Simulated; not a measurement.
# Ba2HN: the cost of one run

Computed with an electronic-structure code (DFT PBE, scalar-relativistic, plane waves, PAW, unless a step's input says otherwise).

1 further run of the same task is left out (set aside as unsound or not needed).

## Step 1: Starting point

It takes space group R-3m (No. 166, trigonal). The conventional cell has a = 4.023 Å, b = 4.023 Å, c = 20.738 Å, α = 90.00°, β = 90.00°, γ = 120.00°. Around Ba (site symmetry 3m) lie 3 N at 2.77 Å and 3 H at 3.03 Å. H (site symmetry -3m) is surrounded by 6 Ba at 3.03 Å. Around N (site symmetry -3m) lie 6 Ba at 2.77 Å.

As a file:

```xyz
4
Lattice="2.0113 1.1612 6.9128 -2.0113 1.1612 6.9128 0.0000 -2.3224 6.9128" Properties=species:S:1:pos:R:3 pbc="T T T"
Ba    0.0000    0.0000    4.9597
Ba    0.0000    0.0000   15.7787
H     0.0000    0.0000    0.0000
N     0.0000    0.0000   10.3692
```

This cell was relaxed beforehand with the same method: volume 24.22 Å³/atom, gap on the mesh 1.20 eV.

## Step 2: Dielectric function, independent particles

input.yaml

```yaml
crystal:
  lattice:
    - [2.0112784375, 1.1612121473, 6.9128153984]
    - [-2.0112784375, 1.1612121473, 6.9128153984]
    - [0.0, -2.3224242946, 6.9128153984]
  atoms:
    - { symbol: Ba, position: [0.2391549499, 0.2391549499, 0.2391549499] }
    - { symbol: Ba, position: [0.7608450501, 0.7608450501, 0.7608450501] }
    - { symbol: H, position: [0.0, 0.0, 0.0] }
    - { symbol: "N", position: [0.5, 0.5, 0.5] }
basis:
  ecutwfc: 420
kpoints:
  mp_grid: { grid: [9, 9, 9] }
hamiltonian:
  xc: pbe
scf:
  occupations: { method: gaussian, width: 0.02 }
  n_extra_bands: 16
output:
  forces: false
  stress: false
  eigenvalues: true
  optics: { e_range: [0, 14], sigma: 0.1, nscf_kmesh: { grid: [14, 14, 14] } }
checkpoint:
  read: start.run
  write: ck
  compress: false
  write_wavefunctions: false
  write_every: 100000
```

The run is started by

```bash
$ dft run input.yaml --threads 1 --pin off --max-ram 2560MiB --backend cpu --events-out ev --progress --plain --runs-dir out
```

**Question.** How long does this run take on 1 thread of Arm Neoverse V2, shared host, and how much memory does it need?

About 4.6 min, with a peak of 1.6 GiB.
